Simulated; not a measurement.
# Ca3GeN: one candidate structure

Where does Ca3GeN go from the start given, rhombohedral perovskite type (R-3c, No. 167)?

Method: DFT PBE, scalar-relativistic, plane waves, PAW.

1 further run of the same task is left out (it didn't finish).

## (1) The structure to begin with

Symmetry: R-3c, No. 167, trigonal system. The conventional cell has a = 6.487 Å, b = 6.487 Å, c = 15.855 Å, α = 90.00°, β = 90.00°, γ = 120.00°. Ca (site symmetry 2) has 2 N at 2.30 Å in its first shell of neighbours. Ge (site symmetry 32) is surrounded by 12 Ca at 3.08 to 3.41 Å. N (site symmetry -3) has 6 Ca at 2.30 Å in its first shell of neighbours.

As a file:

```cif
data_structure
_symmetry_space_group_name_H-M 'R-3c:H'
_symmetry_Int_Tables_number 167
_cell_length_a 6.4870
_cell_length_b 6.4870
_cell_length_c 15.8545
_cell_angle_alpha 90.000
_cell_angle_beta 90.000
_cell_angle_gamma 120.000
_cell_volume 577.80
loop_
_atom_site_label
_atom_site_type_symbol
_atom_site_symmetry_multiplicity
_atom_site_Wyckoff_symbol
_atom_site_fract_x
_atom_site_fract_y
_atom_site_fract_z
_atom_site_occupancy
Ca1 Ca 18 e 0.14167 0.33333 0.08333 1
Ge1 Ge 6 a 0.33333 0.66667 0.41667 1
N1 N 6 b 0.33333 0.66667 0.16667 1
```

## (2) A first look at the start

input.yaml

```yaml
crystal:
  lattice:
    - [3.243522481, 1.8726485775, 5.2848438435]
    - [-3.243522481, 1.8726485775, 5.2848438435]
    - [0.0, -3.7452971551, 5.2848438435]
  atoms:
    - { symbol: Ca, position: [0.225, 0.275, 0.75] }
    - { symbol: Ca, position: [0.275, 0.75, 0.225] }
    - { symbol: Ca, position: [0.775, 0.725, 0.25] }
    - { symbol: Ca, position: [0.25, 0.775, 0.725] }
    - { symbol: Ca, position: [0.725, 0.25, 0.775] }
    - { symbol: Ca, position: [0.75, 0.225, 0.275] }
    - { symbol: Ge, position: [0.75, 0.75, 0.75] }
    - { symbol: Ge, position: [0.25, 0.25, 0.25] }
    - { symbol: "N", position: [0.5, 0.5, 0.5] }
    - { symbol: "N", position: [0.0, 0.0, 0.0] }
basis:
  ecutwfc: 420
kpoints:
  mp_grid: { grid: [3, 3, 3] }
hamiltonian:
  xc: pbe
scf:
  occupations: { method: gaussian, width: 0.1 }
  lower_state_search: "off"
output:
  forces: true
  stress: true
  eigenvalues: true
```

Started as:

```sh
dft run input.yaml --threads 1 --pin off --max-ram 2560MiB --backend cpu --events-out ev --progress --plain --runs-dir out
```

What it wrote (excerpt; [...] marks lines left out):

```text
[...]
SCF converged after 7 iterations
Free energy (F): -20265.520321 eV
[...]
E sigma→0 (E₀):  -20265.497328 eV
Entropy (-TS):   -0.045986 eV (-4.599 meV/atom)
Fermi energy:    8.856698 eV
[...]
--- Forces (eV/Å), atoms counted from 1 ---
  atom   1  Ca     0.06967850    -0.00000000     0.00000000
  atom   2  Ca    -0.03483925    -0.06034335    -0.00000000
  atom   3  Ca    -0.06967850     0.00000000    -0.00000000
  atom   4  Ca     0.03483925    -0.06034335    -0.00000000
  atom   5  Ca     0.03483925     0.06034335     0.00000000
  atom   6  Ca    -0.03483925     0.06034335     0.00000000
  atom   7  Ge     0.00000000     0.00000000    -0.00000000
  atom   8  Ge    -0.00000000     0.00000000     0.00000000
[...]
--- Stress (GPa, compression-positive) ---
       11.217511      -0.000000       0.000000
       -0.000000      11.217511       0.000000
        0.000000       0.000000      11.073085
  P = ⅓ Tr σ = 11.1694 GPa (111.694 kbar)
--- Band table (eV; the first three rows and the last of 6) ---
[...]
```

Wall time 4.4 s (1 thread of Arm Neoverse V2, shared host); peak memory 0.44 GiB.

Read-out: pressure 11.2 GPa, largest force 0.07 eV/Å, gap on this mesh none (metal). With stress or forces this large, a rough relaxation on a coarse mesh goes ahead of the careful one.

(Continued in part 2 of 3.)
